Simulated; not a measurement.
# UPBE/6-31G(d) (spherical functions) run of H2N (SMILES [NH2])

Aim: the electronic atomisation energy of H2N at UPBE/6-31G* (spherical functions), from 3 runs. 

Program for the calculation: unnamed code.

### Step 1. Starting point

H2N has 3 atoms, charge 0, and is taken as a doublet. As SMILES, `[NH2]`. Geometry: relaxed at GFN2-xTB.

Bond lengths: N1–H2 1.014 Å, N1–H3 1.014 Å. Angles: H2–N1–H3 110.0°.

### Step 2. A single-point energy at UPBE/6-31G(d) (spherical functions)

job.yaml reads:

```yaml
crystal:
  periodic: [false, false, false]
  atoms:
    - {symbol: N, position_ang: [0.307180, -0.182210, 0.151440]}
    - {symbol: H, position_ang: [0.155580, 0.820260, 0.174790]}
    - {symbol: H, position_ang: [-0.462760, -0.638040, -0.326220]}
basis:
  gaussian: {orbitals: 6-31G_st_-spherical.json}
magnetization: {spin_polarized: true, initial_magnetization: 1}
hamiltonian: {xc: pbe}
accuracy: high
```

The basis set 6-31G* is read from a file made from the Basis Set Exchange's data (not shown).

The run is started by

```bash
$ dft run job.yaml --threads 1 --pin off --max-ram 2610MiB --events-out events.jsonl --progress --plain --runs-dir runs
```

What it wrote:

```text
Warning: RAYON_NUM_THREADS=1 ignored (pool sized by the plan → 1); use --threads N
Functional definition: PBE
  name "PBE"
  parameter kappa = 0.804
  parameter beta = 0.06672455060314922
  exchange = pbe_x(kappa = kappa, mu = beta*pi^2/3)
  correlation = pbe_c(beta = beta)
330 factors; integrals over basis functions are off by at most 4.2e-9 eV
mean field evaluation 1: about -1515.3487 eV, gradient 2.6e1 eV
mean field evaluation 2: about -1512.5050 eV, gradient 3.5e1 eV
mean field evaluation 4: about -1518.2035 eV, gradient 1.0e-1 eV
mean field evaluation 8: about -1518.1998 eV, gradient 8.1e-4 eV
mean field evaluation 16: about -1518.1998 eV, gradient 1.5e-8 eV
mean field -1518.19981182 eV, -55.7928140117 hartree, gradient 1.5e-8 eV, S^2 0.752409; 0 other end points of the search recorded, 0 dependent functions left out
reference -1518.19981307 eV, -55.7928140576 hartree; 5, 4 occupied and 13, 14 virtual orbitals, 330 factors
Total energy: -1518.19981307 eV, -55.7928140576 hartree
```

Run time: 0.7 s. Hardware: 1 thread of Arm Neoverse V1, shared host.

### Step 3. The H atom

job.yaml reads:

```yaml
crystal:
  periodic: [false, false, false]
  atoms:
    - symbol: H
      position_ang: [0.000000, 0.000000, 0.000000]
basis:
  gaussian: {orbitals: "6-31G*"}
magnetization: {spin_polarized: true, initial_magnetization: 1}
hamiltonian: {xc: pbe}
accuracy: high
```

The run is started by

```bash
$ dft run job.yaml --threads 1 --pin off --max-ram 2610MiB --events-out events.jsonl --progress --plain --runs-dir runs
```

What it wrote:

```text
Warning: RAYON_NUM_THREADS=1 ignored (pool sized by the plan → 1); use --threads N
Functional definition: PBE
  name "PBE"
  parameter kappa = 0.804
  parameter beta = 0.06672455060314922
  exchange = pbe_x(kappa = kappa, mu = beta*pi^2/3)
  correlation = pbe_c(beta = beta)
3 factors; integrals over basis functions are off by at most 5.4e-10 eV
mean field evaluation 1: about -13.5364 eV, gradient 1.8e-1 eV
mean field evaluation 2: about -13.5355 eV, gradient 2.0e-1 eV
mean field evaluation 4: about -13.5358 eV, gradient 1.1e-6 eV
mean field evaluation 8: about -13.5358 eV, gradient 8.6e-10 eV
mean field -13.53580263 eV, -0.4974315718 hartree, gradient 4.3e-9 eV, S^2 0.750000; 0 other end points of the search recorded, 0 dependent functions left out
reference -13.53580425 eV, -0.4974316312 hartree; 1, 0 occupied and 1, 2 virtual orbitals, 3 factors
Total energy: -13.53580425 eV, -0.4974316312 hartree
```

Wall time 0.1 s (1 thread of Arm Neoverse V1, shared host).

### Step 4. The N atom at the same level

in.yaml reads:

```yaml
crystal:
  periodic: [false, false, false]
  atoms:
    - {symbol: "N", position_ang: [0.000000, 0.000000, 0.000000]}
basis:
  gaussian: {orbitals: 6-31G_st_-spherical.json}
accuracy: high
magnetization: {spin_polarized: true, initial_magnetization: 3}
hamiltonian: {xc: {name: PBE}}
```

The basis set 6-31G* is read from a file made from the Basis Set Exchange's data (not shown).

Run the same way, it converges to -54.51105 Eh (log not shown).

### Step 5. Results

At UPBE/6-31G* (spherical functions):

```
                     quantity         value
       molecule: total energy  -55.79281 Eh
               molecule: ⟨S²⟩         0.752
         H atom: total energy   -0.49743 Eh
                 H atom: ⟨S²⟩         0.750
         N atom: total energy  -54.51105 Eh
                 N atom: ⟨S²⟩         3.751
electronic atomisation energy      7.807 eV
```

Taking the molecule apart into free atoms costs 7.81 eV (180 kcal/mol), before zero-point energy and without spin-orbit coupling.
